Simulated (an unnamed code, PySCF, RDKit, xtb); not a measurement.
**BSi2H3F: from the formula to a structure**

Only the formula BSi2H3F is given (odd number of electrons). Aim: find the structure of lowest free energy at 298.15 K, then its properties.

Plan: many cheap relaxations first (GFN2-xTB), then density-functional screening, relaxation at PBE0-D3(BJ)/def2-SVP, vibrations and a final energy. The numbers are computed, not measured.

7 further runs of the same task are left out: 1 for a known fault of the program, 6 set aside as unsound or not needed.

**1. Possible bonding patterns**

All bonding patterns within simple valence rules are listed by program: one Lewis structure each, at most two rings and one unusual centre or charged pair. O–O, O–halogen and N–halogen bonds and N–N–N chains are not drawn. That gives 38 candidates.

c013 FB1[SiH][SiH2]1; c029 F/B=[SiH]\[SiH2]; c034 [BH3-]/[Si+]=[Si]\F; c077 F/[SiH]=B\[SiH2]; c083 F[Si]1[BH2-][SiH+]1; c090 B=[Si][SiH2]F; c096 [BH][Si@H](F)[SiH]; c116 FB[SiH]=[SiH]; c171 F[Si@@H]1[B][SiH2]1; c173 F[SiH]B[SiH]; c184 [B]=[SiH][SiH2]F; c186 [B]=[Si](F)[SiH3]; c190 B/[SiH]=[Si]\F; c201 F/B=[Si]/[SiH3]; c272 F[BH-]1[SiH][SiH+]1; c280 [B]=[Si@H-](F)[SiH2+]; c310 F[BH2-][Si+]=[SiH]; c311 B/[Si]=[SiH]\F; c343 F[SiH2]B=[SiH]; c394 F[Si@@H]1B[SiH]1; c431 [BH][SiH2][Si]F; c498 F[Si]1B[SiH2]1; c525 [B][SiH2][SiH]F; c539 F[Si]B[SiH2]; c555 FB([SiH])[SiH2]; c587 B[Si](F)=[SiH]; c651 B=[SiH][SiH]F; c662 F/B=[Si]\[SiH3]; c686 B=[Si](F)[SiH2]; c717 [BH3-]/[Si+]=[Si]/F; c791 F/B=[SiH]/[SiH2]; c812 F/[SiH]=B/[SiH2]; c862 F[B][SiH2][SiH]; c889 F/[Si]=B/[SiH3]; c915 B/[SiH]=[Si]/F; c950 FB[Si]=[SiH2]; c951 F/[Si]=B\[SiH3]; c987 B/[Si]=[SiH]/F.

Candidates are built by distance geometry, with a force field where one applies, in up to four conformers (letters a to d). 16 starts with atoms placed at random are added, to find patterns that the rules miss.

**2. Search with GFN2-xTB**

All 104 starts are relaxed the same way. One of them, c090a (enumerated, embedded by distance geometry), in full:

File start.xyz:

```xyz
7
c090a
B     -3.494536     1.673773     1.395164
F     -0.906587     0.447217    -1.317123
Si    -1.576440     1.832635     1.437036
Si    -0.642201     0.180591     0.341287
H     -4.487000     2.129781     1.655208
H      0.786669     0.272834     0.586618
H     -1.238713    -1.072219     0.696353
```

The run is started by

```
$ xtb start.xyz --gfn 2 --opt --uhf 1
```

The program printed (excerpt; [...] marks lines left out):

```text
* xtb version 6.7.1
[...]
          :  # basis functions                  31          :
[...]
          :  # electrons                        21          :
[...]
          :  Hamiltonian                  GFN2-xTB          :
[...]
          :  net charge                          0          :
          :  unpaired electrons                  1          :
[...]
   *** convergence criteria satisfied after 19 iterations ***
[...]
   *** GEOMETRY OPTIMIZATION CONVERGED AFTER 16 ITERATIONS ***
[...]
   *** convergence criteria satisfied after 3 iterations ***
[...]
         ::                     SUMMARY                     ::
         :::::::::::::::::::::::::::::::::::::::::::::::::::::
         :: total energy             -10.889160891340 Eh    ::
         :: gradient norm              0.000746855919 Eh/a0 ::
         :: HOMO-LUMO gap              1.699738355146 eV    ::
         ::.................................................::
         :: SCC energy               -10.969031440649 Eh    ::
         :: -> isotropic ES            0.043650931911 Eh    ::
         :: -> anisotropic ES         -0.009631028999 Eh    ::
         :: -> anisotropic XC         -0.012907591155 Eh    ::
         :: -> dispersion             -0.004205764630 Eh    ::
         :: repulsion energy           0.079870549310 Eh    ::
         :: add. restraining           0.000000000000 Eh    ::
         :: total charge              -0.000000000000 e     ::
         :::::::::::::::::::::::::::::::::::::::::::::::::::::
[...]
        11        1.0040           -0.2835225              -7.7150 (HOMO)
        12                         -0.2210583              -6.0153 (LUMO)
[...]
          | TOTAL ENERGY              -10.889160891340 Eh   |
          | GRADIENT NORM               0.000746855919 Eh/α |
          | HOMO-LUMO GAP               1.699738355146 eV   |
           -------------------------------------------------
[...]
```

**3. Distinct minima at GFN2-xTB**

103 of the 104 relaxations converged; 56 ended on a minimum already found. 47 distinct structures remain, the lowest 22 here:

| label | start | SMILES after | spin | energy (kcal/mol) | note |
| --- | --- | --- | --- | --- | --- |
| c034a | drawn | [BH3][Si][Si][F] ‡ | doublet | 0.0 |  |
| c190a | drawn | [BH2][SiH][Si][F] ‡ | doublet | 5.4 |  |
| c587a | drawn and random | B[Si](F)=[SiH] | doublet | 6.8 |  |
| c083b | drawn | B[SiH][Si]F | doublet | 6.8 | bonds changed |
| c987b | drawn | B/[Si]=[SiH]/F | doublet | 8.8 |  |
| c311b | drawn | B/[Si]=[SiH]\F | doublet | 11.5 |  |
| c280b | drawn | F[SiH][B][SiH2] | doublet | 11.8 | bonds changed |
| c870 | random | [F][BH2][SiH][Si] ‡ | doublet | 12.3 |  |
| c173a | drawn | F[SiH]B[SiH] | doublet | 13.2 |  |
| c812a | drawn and random | [F][SiH]1[BH2][Si]1 ‡ | doublet | 13.5 | bonds changed |
| c539b | drawn | F[Si]B[SiH2] | doublet | 14.5 |  |
| c310a | drawn | [F][BH2][Si][SiH] ‡ | doublet | 16.0 |  |
| c173b | drawn | F[SiH]B[SiH] | doublet | 16.1 |  |
| c313 | random | F[SiH]B[SiH] | doublet | 16.3 |  |
| c310b | drawn | [F][BH2][Si][SiH] ‡ | doublet | 16.4 |  |
| c116b | drawn and random | FB[SiH]=[SiH] | doublet | 18.8 |  |
| c116a | drawn | FB[SiH]=[SiH] | doublet | 19.7 |  |
| c272a | drawn | FB[SiH]=[SiH] | doublet | 19.8 | bonds changed |
| c950a | drawn | FB[Si]=[SiH2] | doublet | 20.0 |  |
| c090a | drawn | B=[Si][SiH2]F | doublet | 21.4 |  |
| c090c | drawn | B=[Si][SiH2]F | doublet | 21.8 |  |
| c343a | drawn | F[SiH2]B=[SiH] | doublet | 22.1 |  |

‡ marks the bonded skeleton alone, with all bonds drawn single: no Lewis structure was assigned that passes a check against the bond lengths.

GFN2-xTB has no spin polarisation, so it can't rank spin states and is rough for open shells.

**4. Second filter: single points**

A choice of the minima (the low ones first, few conformers of a pattern, up to a cap) and the lowest that fell apart get a single point at r2SCAN-D4/def2-SVP on the tight-binding geometry, and one at HF/STO-3G for comparison. Within 25 kcal/mol but not screened, among others: c313, c272a, c950a, c090a, c090c, c343a, c077a, c184b. The first, c034a:

File input.yaml:

```yaml
crystal:
  periodic: [false, false, false]
  atoms:
    - {symbol: B, position_ang: [0.937780, 0.058311, 0.556161]}
    - {symbol: F, position_ang: [-1.737114, -3.296573, 2.129208]}
    - {symbol: Si, position_ang: [-0.364400, -0.800429, 1.766081]}
    - {symbol: Si, position_ang: [-1.821216, -1.897821, 3.089723]}
    - {symbol: H, position_ang: [1.229665, 1.109077, 1.069310]}
    - {symbol: H, position_ang: [1.912239, -0.637533, 0.450639]}
    - {symbol: H, position_ang: [0.435811, 0.246678, -0.520467]}
basis:
  gaussian: {orbitals: def2-SVP}
magnetization: {spin_polarized: true, initial_magnetization: 1}
total_charge: 0
output: {orbitals: {seedname: orbitals}}
hamiltonian: {xc: r2scan, dispersion: d4}
scf: {lower_state_search: off}
```

The run is started by

```
$ dft run input.yaml --threads 1 --pin off --max-ram 2610MiB --events-out events.jsonl --progress --plain --runs-dir runs
```

The program printed (excerpt; [...] marks lines left out):

```text
Warning: RAYON_NUM_THREADS=1 ignored (pool sized by the plan → 1); use --threads N
Functional definition: r2SCAN
  name "r2SCAN"
[...]
868 factors; their error is unknown
[...]
mean field -19183.68608048 eV, -704.9874602881 hartree, gradient 8.3e-6 eV, S^2 0.757752; 0 other end points of the search recorded, 0 dependent functions left out
reference -19183.68609221 eV, -704.9874607191 hartree; 23, 22 occupied and 56, 57 virtual orbitals, 868 factors
Total energy: -19183.72124387 eV, -704.9887525188 hartree
Checks for a lower state left out: stability, starts, cluster_reference, orbital_swaps, neighbouring_geometries, increment
```

Wall time 2 s (1 thread of Intel Xeon 6975P-C (Granite Rapids), shared host).

Relative energies in kcal/mol, each column from its lowest structure that stays in one piece:

| label | SMILES | spin | GFN2-xTB | HF/STO-3G | r2SCAN-D4/def2-SVP |
| --- | --- | --- | --- | --- | --- |
| c116a | FB[SiH]=[SiH] | doublet | 19.7 | 0.0 | 0.0 |
| c812a | [F][SiH]1[BH2][Si]1 ‡ | doublet | 13.5 | 26.4 | 0.3 |
| c539b | F[Si]B[SiH2] | doublet | 14.5 | 38.0 | 0.8 |
| c116b | FB[SiH]=[SiH] | doublet | 18.8 | 1.0 | 0.9 |
| c173b | F[SiH]B[SiH] | doublet | 16.1 | 52.7 | 4.5 |
| c083b | B[SiH][Si]F | doublet | 6.8 | 16.1 | 6.1 |
| c190a | [BH2][SiH][Si][F] ‡ | doublet | 5.4 | 18.0 | 6.7 |
| c987b | B/[Si]=[SiH]/F | doublet | 8.8 | 49.1 | 9.4 |
| c173a | F[SiH]B[SiH] | doublet | 13.2 | 56.8 | 10.1 |
| c587a | B[Si](F)=[SiH] | doublet | 6.8 | 32.6 | 10.8 |
| c280b | F[SiH][B][SiH2] | doublet | 11.8 | 80.4 | 11.1 |
| c311b | B/[Si]=[SiH]\F | doublet | 11.5 | 36.4 | 13.1 |
| c870 | [F][BH2][SiH][Si] ‡ | doublet | 12.3 | 27.7 | 18.5 |
| c034a | [BH3][Si][Si][F] ‡ | doublet | 0.0 | 39.8 | 20.2 |
| c310a | [F][BH2][Si][SiH] ‡ | doublet | 16.0 | 42.2 | 22.2 |
| c310b | [F][BH2][Si][SiH] ‡ | doublet | 16.4 | 43.2 | 22.8 |
| c988 | [BH3][Si][F].[Si] ‡ | doublet | 55.1 | 87.0 | 57.0 |

‡ marks the bonded skeleton alone, with all bonds drawn single: no Lewis structure was assigned that passes a check against the bond lengths.

Measured from c116a, GFN2-xTB misplaces c034a by 40 kcal/mol against r2SCAN-D4/def2-SVP, so minima dropped on its energies alone could hide the lowest isomer.

**5. Patterns that tight binding lost**

Some ordinary bonding patterns rearranged or fell apart under GFN2-xTB. Their starts are relaxed at r2SCAN-D4/def2-SVP instead (label ending in r). The first, c171ar:

File input.yaml:

```yaml
crystal:
  periodic: [false, false, false]
  atoms:
    - symbol: B
      position_ang: [-0.204200, 1.431201, 0.479104]
    - symbol: F
      position_ang: [-2.568573, 2.140942, 2.305334]
    - symbol: Si
      position_ang: [-1.662952, 0.835198, 1.699220]
    - symbol: Si
      position_ang: [-1.787060, 0.506123, -0.317052]
    - symbol: H
      position_ang: [-1.264757, -0.242161, 2.636851]
    - symbol: H
      position_ang: [-1.458745, -0.773315, -0.816202]
    - symbol: H
      position_ang: [-2.568430, 1.479690, -1.142318]
basis:
  gaussian: {orbitals: def2-SVP}
magnetization: {spin_polarized: true, initial_magnetization: 1}
hamiltonian: {xc: r2scan, dispersion: d4}
relax: {f_tol: 0.01}
output: {orbitals: {seedname: orbitals}}
```

The run is started by

```
$ dft run input.yaml --threads 1 --pin off --max-ram 2610MiB --events-out events.jsonl --progress --plain --runs-dir runs
```

The program printed (excerpt; [...] marks lines left out):

```text
Warning: RAYON_NUM_THREADS=1 ignored (pool sized by the plan → 1); use --threads N
[...]
[... 2 set-up lines as earlier in the session ...]
[...]
868 factors; their error is unknown
[...]
mean field -19182.41736172 eV, -704.9408357336 hartree, gradient 9.7e-6 eV, S^2 0.994318; 7 other end points of the search recorded, 0 dependent functions left out
[...]
reference -19182.41737280 eV, -704.9408361408 hartree; 23, 22 occupied and 56, 57 virtual orbitals, 868 factors
[...]
Atom 2 at    -1.470417     1.078639     1.955851 Å, force     0.000379    -0.006759    -0.006463 eV/Å
Atom 3 at    -1.606611     0.650475    -0.659485 Å, force     0.002290    -0.000741     0.008187 eV/Å
Atom 4 at    -1.555486    -0.318216     2.469220 Å, force    -0.000481    -0.000964     0.002141 eV/Å
Atom 5 at    -1.696623    -0.844220    -0.592185 Å, force    -0.003068    -0.004271    -0.002907 eV/Å
Atom 6 at    -2.365353     1.126278    -1.856458 Å, force     0.001820     0.001115    -0.000717 eV/Å
Dipole moment:    -0.072119    -0.315301    -0.133914 e Å
```

Run time: 62 s. Hardware: 1 thread of Intel Xeon 6975P-C (Granite Rapids), shared host.

Energies at r2SCAN-D4/def2-SVP after that relaxation, from the lowest structure of the screen (which was not relaxed at this level):

| label | SMILES | spin | energy (kcal/mol) |
| --- | --- | --- | --- |
| c171ar | F[Si@@H]1[B][SiH2]1 | doublet | 7.8 |
| c184ar | [F][SiH2][B]1[H][Si]1 ‡ | doublet | -6.3 |
| c394ar | F[Si@@H]1B[SiH]1 | doublet | -6.0 |
| c498ar | F[Si]1B[SiH2]1 | doublet | -4.9 |

‡ marks the bonded skeleton alone, with all bonds drawn single: no Lewis structure was assigned that passes a check against the bond lengths.

**6. Relaxing the best candidates**

6 candidates are relaxed at PBE0-D3(BJ)/def2-SVP (chosen among the lowest in one piece). The first, c184ar:

File input.yaml:

```yaml
crystal:
  periodic: [false, false, false]
  atoms:
    - {symbol: B, position_ang: [-2.315374, 1.077656, 1.419216]}
    - {symbol: F, position_ang: [-0.824668, 1.123598, -1.197950]}
    - {symbol: Si, position_ang: [-3.549341, 1.626990, 2.708460]}
    - {symbol: Si, position_ang: [-0.933202, 0.311807, 0.216495]}
    - {symbol: H, position_ang: [-3.079537, 2.032204, 0.968317]}
    - {symbol: H, position_ang: [0.411922, 0.361171, 0.863510]}
    - {symbol: H, position_ang: [-1.261479, -1.109586, -0.106839]}
basis:
  gaussian:
    orbitals: def2-SVP
magnetization:
  spin_polarized: true
  initial_magnetization: 1
relax:
  f_tol: 0.003
hamiltonian:
  xc: pbe0
  dispersion: d3bj
```

The run is started by

```
$ dft run input.yaml --threads 1 --pin off --max-ram 2610MiB --events-out events.jsonl --progress --plain --runs-dir runs
```

The program printed (excerpt; [...] marks lines left out):

```text
Warning: RAYON_NUM_THREADS=1 ignored (pool sized by the plan → 1); use --threads N
[...]
Functional definition: PBE0
  name "PBE0"
[...]
809 factors; integrals over basis functions are off by at most 3.2e-4 eV
[...]
mean field -19177.67832295 eV, -704.7666792711 hartree, gradient 2.9e-5 eV, S^2 0.754204; 2 other end points of the search recorded, 0 dependent functions left out
[...]
Atom 2 at    -3.528439     1.595368     2.730910 Å, force    -0.000139    -0.000094     0.000179 eV/Å
Atom 3 at    -0.936665     0.314349     0.217802 Å, force     0.000488    -0.000752    -0.000259 eV/Å
Atom 4 at    -3.083453     2.044896     0.950913 Å, force     0.000123     0.000049     0.000034 eV/Å
Atom 5 at     0.404206     0.365907     0.873449 Å, force    -0.000347     0.000142     0.000124 eV/Å
Atom 6 at    -1.268796    -1.107458    -0.099616 Å, force    -0.000065     0.000153     0.000290 eV/Å
Dipole moment:    -0.147281    -0.063345     0.345501 e Å
```

Wall time 20 s (1 thread of Intel Xeon 6975P-C (Granite Rapids), shared host).

Energy change by step (eV): 0.0000, -0.0014, -0.0024, -0.0024, -0.0027, -0.0028, -0.0028.

After the run. Bond lengths: B1–Si3 1.863 Å, B1–Si4 1.984 Å, F2–Si4 1.633 Å, B1–H5 1.293 Å, Si4–H6 1.493 Å, Si4–H7 1.494 Å. Angles: Si3–B1–Si4 169.5°, B1–Si4–F2 112.1°, Si3–B1–H5 70.9°, Si4–B1–H5 119.6°, B1–Si4–H6 110.7°, B1–Si4–H7 110.3°, F2–Si4–H6 107.2°, F2–Si4–H7 107.3°, H6–Si4–H7 109.0°.

**7. The relaxed candidates**

| label | spin | r2SCAN-D4/def2-SVP (kcal/mol) | PBE0-D3(BJ)/def2-SVP, relaxed (kcal/mol) | time | note |
| --- | --- | --- | --- | --- | --- |
| c812a | doublet | 0.3 | 0.0 | 60 s | rearranged to [F][SiH]1[BH]2[H][Si]21 ‡ |
| c116a | doublet | 0.0 | 9.7 | 52 s |  |
| c184ar | doublet | -6.3 | 10.5 | 20 s |  |
| c394ar | doublet | -6.0 | 12.9 | 26 s |  |
| c498ar | doublet | -4.9 | 13.5 | 12 s |  |
| c539b | doublet | 0.8 | 13.7 | 34 s |  |

‡ marks the bonded skeleton alone, with all bonds drawn single: no Lewis structure was assigned that passes a check against the bond lengths.

c812a: Bond lengths: B1–Si3 2.042 Å, F2–Si3 1.628 Å, B1–Si4 1.917 Å, Si3–Si4 2.316 Å, Si3–H5 1.489 Å, B1–H6 1.202 Å, B1–H7 1.338 Å. Some angles: B1–Si3–F2 117.0°, B1–Si3–Si4 51.7°, F2–Si3–Si4 113.8°, Si3–B1–Si4 71.5°, B1–Si4–Si3 56.7°, B1–Si3–H5 126.9°, F2–Si3–H5 105.5°, Si4–Si3–H5 133.9°, Si3–B1–H6 132.4°, Si3–B1–H7 88.8°.

c116a: Bond lengths: B1–F2 1.321 Å, B1–Si3 2.021 Å, Si3–Si4 2.269 Å, B1–H5 1.214 Å, Si3–H6 1.498 Å, Si4–H7 1.524 Å. Angles: F2–B1–Si3 119.7°, B1–Si3–Si4 122.3°, F2–B1–H5 117.4°, Si3–B1–H5 122.9°, B1–Si3–H6 112.6°, Si4–Si3–H6 120.2°, Si3–Si4–H7 95.6°.

c184ar: Bond lengths: B1–Si3 1.863 Å, B1–Si4 1.984 Å, F2–Si4 1.633 Å, B1–H5 1.293 Å, Si4–H6 1.493 Å, Si4–H7 1.494 Å. Angles: Si3–B1–Si4 169.5°, B1–Si4–F2 112.1°, Si3–B1–H5 70.9°, Si4–B1–H5 119.6°, B1–Si4–H6 110.7°, B1–Si4–H7 110.3°, F2–Si4–H6 107.2°, F2–Si4–H7 107.3°, H6–Si4–H7 109.0°.

c394ar: Bond lengths: B1–Si3 2.080 Å, F2–Si3 1.628 Å, B1–Si4 1.921 Å, Si3–Si4 2.215 Å, Si3–H5 1.490 Å, B1–H6 1.201 Å, Si4–H7 1.500 Å. Some angles: B1–Si3–F2 125.0°, B1–Si3–Si4 53.0°, F2–Si3–Si4 129.5°, Si3–B1–Si4 67.1°, B1–Si4–Si3 59.9°, B1–Si3–H5 113.6°, F2–Si3–H5 106.0°, Si4–Si3–H5 120.4°, Si3–B1–H6 138.6°, Si4–B1–H6 154.3°.

**8. Vibrations and thermal terms**

The lowest few in one piece go on as finalists (c394ar, c498ar, c539b drop out). Harmonic vibrations at PBE0-D3(BJ)/def2-SVP test each finalist and give the zero-point energy and the thermal terms. The first, c812a:

File input.yaml:

```yaml
crystal:
  periodic: [false, false, false]
  atoms:
    - {symbol: B, position_ang: [-0.601665, 0.643833, 0.225935]}
    - {symbol: F, position_ang: [-3.165848, -1.122818, 0.600435]}
    - {symbol: Si, position_ang: [-1.557257, -1.156025, 0.351912]}
    - {symbol: Si, position_ang: [-0.335628, -0.062881, 1.987413]}
    - {symbol: H, position_ang: [-1.310221, -2.359491, -0.488957]}
    - {symbol: H, position_ang: [-0.534209, 1.465689, -0.649269]}
    - {symbol: H, position_ang: [0.549801, 0.018965, 0.499039]}
basis:
  gaussian:
    orbitals: def2-SVP
magnetization:
  spin_polarized: true
  initial_magnetization: 1
hamiltonian:
  xc: {name: PBE0}
  dispersion: d3bj
scf:
  lower_state_search: off
phonons: {}
```

The run is started by

```
$ dft run input.yaml --threads 1 --pin off --max-ram 2610MiB --events-out events.jsonl --progress --plain --runs-dir runs
```

The program printed (excerpt; [...] marks lines left out):

```text
Warning: RAYON_NUM_THREADS=1 ignored (pool sized by the plan → 1); use --threads N
[... 2 set-up lines as earlier in the session ...]
[...]
809 factors; integrals over basis functions are off by at most 4.4e-4 eV
[...]
mean field -19178.12086884 eV, -704.7829425325 hartree, gradient 6.9e-6 eV, S^2 0.759315; 0 other end points of the search recorded, 0 dependent functions left out
[...]
Atom 5 at    -0.534209     1.465689    -0.649269 Å, force     0.000069    -0.000039    -0.000064 eV/Å
Atom 6 at     0.549801     0.018965     0.499039 Å, force    -0.000012    -0.000151     0.000368 eV/Å
Dipole moment:     0.257214    -0.089863    -0.023288 e Å
Vibrations: 171.19 210.49 374.83 439.23 514.04 583.23 658.80 716.95 777.17 839.90 903.80 1241.28 1883.63 2249.66 2677.75 cm⁻¹, zero-point energy 0.882889 eV
Checks for a lower state left out: stability, starts, cluster_reference, orbital_swaps, neighbouring_geometries, increment
```

Wall time 61 s (1 thread of Intel Xeon 6975P-C (Granite Rapids), shared host).

**9. Thermal terms of the finalists**

At 298.15 K and 1 atm, ideal gas, rigid rotor and harmonic oscillator:

| label | SMILES | spin | point group | lowest mode (cm⁻¹) | zero-point (kcal/mol) | G − E (kcal/mol) |
| --- | --- | --- | --- | --- | --- | --- |
| c812a | [F][SiH]1[BH]2[H][Si]21 ‡ | doublet | C1 | 171 | 20.4 | 1.5 |
| c116a | [F][BH][SiH][SiH] ‡ | doublet | C1 | 69 | 19.2 | -1.1 |
| c184ar | [F][SiH2][B]1[H][Si]1 ‡ | doublet | C1 | 27 | 19.1 | -1.1 |

Chiral structures get −RT ln 2 for their mirror image.

‡ marks the bonded skeleton alone, with all bonds drawn single: no Lewis structure was assigned that passes a check against the bond lengths.

**10. Last filter: a higher level**

Each finalist gets a single point at CCSD(T)/def2-SVP.

c812a, CCSD(T)/def2-SVP:

input.yaml: that of step 8 with these lines changed.

```diff
@@ -16,7 +16,6 @@
   initial_magnetization: 1
-hamiltonian:
-  xc: {name: PBE0}
-  dispersion: d3bj
 scf:
-  lower_state_search: off
-phonons: {}
+  omitted_lower_state_checks: [cluster_reference]
+correlation:
+  method: ccsd_t
+  frozen_orbitals: {H: 0, Si: 5, B: 1, F: 1}
```

The run is started by

```
$ dft run input.yaml --threads 1 --pin off --max-ram 2610MiB --events-out events.jsonl --progress --plain --runs-dir runs
```

The program printed (excerpt; [...] marks lines left out):

```text
Warning: RAYON_NUM_THREADS=1 ignored (pool sized by the plan → 1); use --threads N
Functional definition: HF
  name "HF"
[...]
761 factors; integrals over basis functions are off by at most 1.1e-3 eV
[...]
mean field -19140.24600218 eV, -703.3910668553 hartree, gradient 2.0e-6 eV, S^2 0.798094; 2 other end points of the search recorded, 0 dependent functions left out
12 core orbitals not correlated: weight in the atoms' cores, before any rotation towards them, 1.000 or more for the frozen orbitals, at most 0.000 for the correlated occupied ones
reference -19140.24600218 eV, -703.3910668553 hartree; 11, 10 occupied and 56, 57 virtual orbitals, 761 factors
second order -12.32017635 eV of doubles, -0.00000000 eV of singles
cycle   1  -12.91200927 eV  change   -5.9e-1 eV  update   1.0e-1
[...]
cycle  14  -13.42349149 eV  change   -7.5e-6 eV  update   1.4e-5
perturbative correction -0.44865620 eV, -0.0164878111 hartree
Total energy: -19154.11814987 eV, -703.9008588800 hartree
Checks for a lower state left out: cluster_reference
```

Run time: 7.5 s. Hardware: 1 thread of Intel Xeon 6975P-C (Granite Rapids), shared host.

(Part 1 of 2 ends here.)
